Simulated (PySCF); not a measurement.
# CH2BrFO2Si (SMILES O=CO[SiH](F)Br): levels of theory compared

Aim: a comparison of 5 runs (HF/STO-3G, HF/3-21G, B3LYP/6-31G*, PBE0/def2-SVP, TPSSh/6-311G**) of CH2BrFO2Si. Input form: a Python script.

The results are computed with PySCF 2.14.0.

**1. The system as given**

CH2BrFO2Si: 8 atoms, total charge 0, spin state singlet. As SMILES, `O=CO[SiH](F)Br`. The coordinates come from a PBE0-D4/def2-TZVP relaxation. This is one conformer, not always the lowest.

Bond lengths: O1–C2 1.193 Å, C2–O3 1.341 Å, O3–Si4 1.667 Å, Si4–F5 1.580 Å, Si4–Br6 2.183 Å, C2–H7 1.098 Å, Si4–H8 1.466 Å. Angles: O1–C2–O3 124.2°, C2–O3–Si4 120.8°, O3–Si4–F5 103.0°, O3–Si4–Br6 110.9°, F5–Si4–Br6 108.7°, O1–C2–H7 125.0°, O3–C2–H7 110.8°, O3–Si4–H8 112.3°, F5–Si4–H8 109.4°, Br6–Si4–H8 112.1°.

**2. Energy and gradient at HF/STO-3G (run 1)**

job.py reads:

```python
# O=CO[SiH](F)Br
from pyscf import gto, scf

mol = gto.Mole()
mol.atom = [
    ('O', (-0.066700, -1.389300, 1.332000)),
    ('C', (0.909900, -0.951300, 0.804000)),
    ('O', (0.892600, -0.017800, -0.158000)),
    ('Si', (-0.549900, 0.604100, -0.716800)),
    ('F', (-0.103800, 1.472000, -1.959100)),
    ('Br', (-1.455900, 1.923500, 0.767600)),
    ('H', (1.939900, -1.254700, 1.034400)),
    ('H', (-1.474000, -0.443600, -1.160000)),
]
mol.max_memory = 1860
mol.verbose = 3
mol.basis = 'sto-3g'
mol.build()

calc0 = scf.RHF(mol)
calc0.conv_tol = 1e-10
calc0.kernel()
if not calc0.converged:
    calc0 = calc0.newton().run(calc0.mo_coeff, calc0.mo_occ)

etot = calc0.e_tot
print(f'total energy: {etot:.8f} hartree')
grad = calc0.nuc_grad_method().kernel()
calc0.analyze()
```

On the command line:

```
$ OMP_NUM_THREADS=1 python job.py
```

Output:

```text
converged SCF energy = -3114.64659455131
total energy: -3114.64659455 hartree
--------------- RHF gradients ---------------
         x                y                z
0 O     0.0458924456     0.0193172373    -0.0236809993
1 C    -0.0389116636     0.0016528397     0.0017798400
2 O    -0.0029327784    -0.0221406763     0.0225809979
3 Si     0.0186670424     0.0277851741    -0.0010658158
4 F    -0.0058958436    -0.0116868490     0.0166102413
5 Br     0.0032804729    -0.0022688814    -0.0048895235
6 H    -0.0067022857     0.0024084054    -0.0018862114
7 H    -0.0133973896    -0.0150672498    -0.0094485292
----------------------------------------------
**** MO energy ****
MO #1   energy= -484.451019207544  occ= 2
MO #2   energy= -68.1297563614543  occ= 2
MO #3   energy= -63.1796906618056  occ= 2
MO #4   energy= -57.7293317314148  occ= 2
MO #5   energy= -57.727399102391   occ= 2
MO #6   energy= -57.7273706002745  occ= 2
MO #7   energy= -25.881580612571   occ= 2
MO #8   energy= -20.2860393839082  occ= 2
MO #9   energy= -20.269631796285   occ= 2
MO #10  energy= -11.196173224179   occ= 2
MO #11  energy= -9.1310071763232   occ= 2
MO #12  energy= -6.88213498287023  occ= 2
MO #13  energy= -6.87029585174826  occ= 2
MO #14  energy= -6.8701213517372   occ= 2
MO #15  energy= -6.10454934897457  occ= 2
MO #16  energy= -4.13086403328143  occ= 2
MO #17  energy= -4.1303796537183   occ= 2
MO #18  energy= -4.12889850531756  occ= 2
MO #19  energy= -2.23744792203146  occ= 2
MO #20  energy= -2.23349516464787  occ= 2
MO #21  energy= -2.23334590190835  occ= 2
MO #22  energy= -2.22235939006298  occ= 2
MO #23  energy= -2.22235868387016  occ= 2
MO #24  energy= -1.48851706497777  occ= 2
MO #25  energy= -1.4057497623392   occ= 2
MO #26  energy= -1.29636848435927  occ= 2
MO #27  energy= -0.903606037545993 occ= 2
MO #28  energy= -0.812930983614597 occ= 2
MO #29  energy= -0.676246223971064 occ= 2
MO #30  energy= -0.644901824446215 occ= 2
MO #31  energy= -0.58504355245437  occ= 2
MO #32  energy= -0.56729579537608  occ= 2
MO #33  energy= -0.522173131228351 occ= 2
MO #34  energy= -0.499109681384337 occ= 2
MO #35  energy= -0.491688625861274 occ= 2
MO #36  energy= -0.422416790065247 occ= 2
MO #37  energy= -0.398858538853881 occ= 2
MO #38  energy= -0.372069621294287 occ= 2
MO #39  energy= -0.356055292608145 occ= 2
MO #40  energy= -0.333081334493266 occ= 2
MO #41  energy= -0.331121146095723 occ= 2
MO #42  energy= 0.291679738687671  occ= 0
MO #43  energy= 0.333506691603297  occ= 0
MO #44  energy= 0.455791960393214  occ= 0
MO #45  energy= 0.485383311862538  occ= 0
MO #46  energy= 0.528706969852244  occ= 0
MO #47  energy= 0.665602600443435  occ= 0
MO #48  energy= 0.754953169627857  occ= 0
MO #49  energy= 0.979005454488664  occ= 0
 ** Mulliken atomic charges  **
charge of    0O =     -0.20733
charge of    1C =      0.20401
charge of    2O =     -0.32382
charge of    3Si =      0.89221
charge of    4F =     -0.25343
charge of    5Br =     -0.21481
charge of    6H =      0.03057
charge of    7H =     -0.12739
Dipole moment(X, Y, Z, Debye):  0.76778, -1.07386, -1.33978
```

Wall time 9.6 s (1 thread of Intel Xeon at 2.50GHz (Skylake/Cascade Lake), shared host); peak memory 0.12 GiB.

**3. Energy and forces at HF/3-21G (run 2)**

calc.py reads:

```python
from pyscf import gto

system = gto.M(
    atom=[
    ('O', (-0.066700, -1.389300, 1.332000)),
    ('C', (0.909900, -0.951300, 0.804000)),
    ('O', (0.892600, -0.017800, -0.158000)),
    ('Si', (-0.549900, 0.604100, -0.716800)),
    ('F', (-0.103800, 1.472000, -1.959100)),
    ('Br', (-1.455900, 1.923500, 0.767600)),
    ('H', (1.939900, -1.254700, 1.034400)),
    ('H', (-1.474000, -0.443600, -1.160000)),
],
    max_memory=1860,
    basis='3-21g',
    verbose=4,
)

mf = system.RHF()
mf.conv_tol = 1e-10
mf.kernel()
if not mf.converged:
    mf = mf.newton().run(mf.mo_coeff, mf.mo_occ)

e_tot = mf.e_tot
print('E = %.10f Eh' % e_tot)
grad = mf.nuc_grad_method().kernel()
dip = mf.dip_moment()
pop, q = mf.mulliken_pop()
```

On the command line:

```
$ OMP_NUM_THREADS=1 python calc.py
```

Output:

```text
PySCF version 2.14.0

[... 66 lines left out ...]
converged SCF energy = -3134.19680038064
[... 12 lines left out ...]
Dipole moment(X, Y, Z, Debye):  1.06651, -1.48404, -0.47821
[... 84 lines left out ...]
charge of    7H =     -0.20677
```

Wall time 8.7 s (1 thread of Intel Xeon at 2.50GHz (Skylake/Cascade Lake), shared host); peak memory 0.15 GiB.

Runs 3 to 4 aren't shown in full; the table further down has their settings and results.

**4. Energy and gradient at TPSSh/6-311G(d,p) (run 5)**

run.py reads:

```python
from pyscf import gto, dft

mol = gto.M(
    atom='''
O     -0.066700    -1.389300     1.332000
C      0.909900    -0.951300     0.804000
O      0.892600    -0.017800    -0.158000
Si    -0.549900     0.604100    -0.716800
F     -0.103800     1.472000    -1.959100
Br    -1.455900     1.923500     0.767600
H      1.939900    -1.254700     1.034400
H     -1.474000    -0.443600    -1.160000
''',
    verbose=3,
    max_memory=1860,
    basis='6-311g**',
    spin=0,
    charge=0,
)

myscf = dft.RKS(mol)
myscf.xc = 'tpssh'
myscf.conv_tol = 1e-10
myscf.grids.level = 5
myscf.kernel()
if not myscf.converged:
    myscf = myscf.newton().run(myscf.mo_coeff, myscf.mo_occ)

e_tot = myscf.e_tot
print('E = %.10f Eh' % e_tot)
grad = myscf.nuc_grad_method().kernel()
dip = myscf.dip_moment()
pop, q = myscf.mulliken_pop()
```

On the command line:

```
$ OMP_NUM_THREADS=1 python run.py
```

Output:

```text
converged SCF energy = -3153.37393043185
[... 9 lines left out ...]
Dipole moment(X, Y, Z, Debye):  0.92053, -0.68779, -0.32368
[... 163 lines left out ...]
charge of    7H =     -0.10354
```

It took 3.6 min on 1 thread of Intel Xeon at 2.50GHz (Skylake/Cascade Lake), shared host; peak memory 1.8 GiB.

**5. All runs side by side**

```csv
run,level,integration grid,energy (Eh),dipole moment (D),HOMO energy (eV),LUMO energy (eV),wall time
1,HF/STO-3G,–,-3114.646595,1.88,-9.01,7.94,9.6 s
2,HF/3-21G,–,-3134.196800,1.89,-12.01,3.70,8.7 s
3,B3LYP/6-31G* (spherical functions),5,-3153.108492,1.33,-8.40,-0.75,2.1 min
4,PBE0/def2-SVP,5,-3152.057796,1.11,-8.79,-0.62,1.8 min
5,TPSSh/6-311G**,5,-3153.373930,1.19,-7.97,-1.24,3.6 min
```

**6. Results**

```
                       quantity           value
            run 5: total energy  -3153.37393 Eh
           run 5: dipole moment          1.19 D
             run 5: HOMO energy        -7.97 eV
             run 5: LUMO energy        -1.24 eV
           run 5: HOMO–LUMO gap         6.73 eV
run 5: largest force on an atom      0.871 eV/Å
```

**Reading.** The dipole moment (its size) runs from 1.11 D (PBE0/def2-SVP) to 1.89 D (HF/3-21G). The two ends differ in method and basis. The HOMO–LUMO gap runs from 6.73 eV (TPSSh/6-311G**) to 16.95 eV (HF/STO-3G). Totals of different functionals can't be ranked against each other. In run 1 the basis is minimal, so the values are rough. All runs together took 7.8 min, the longest 3.6 min.
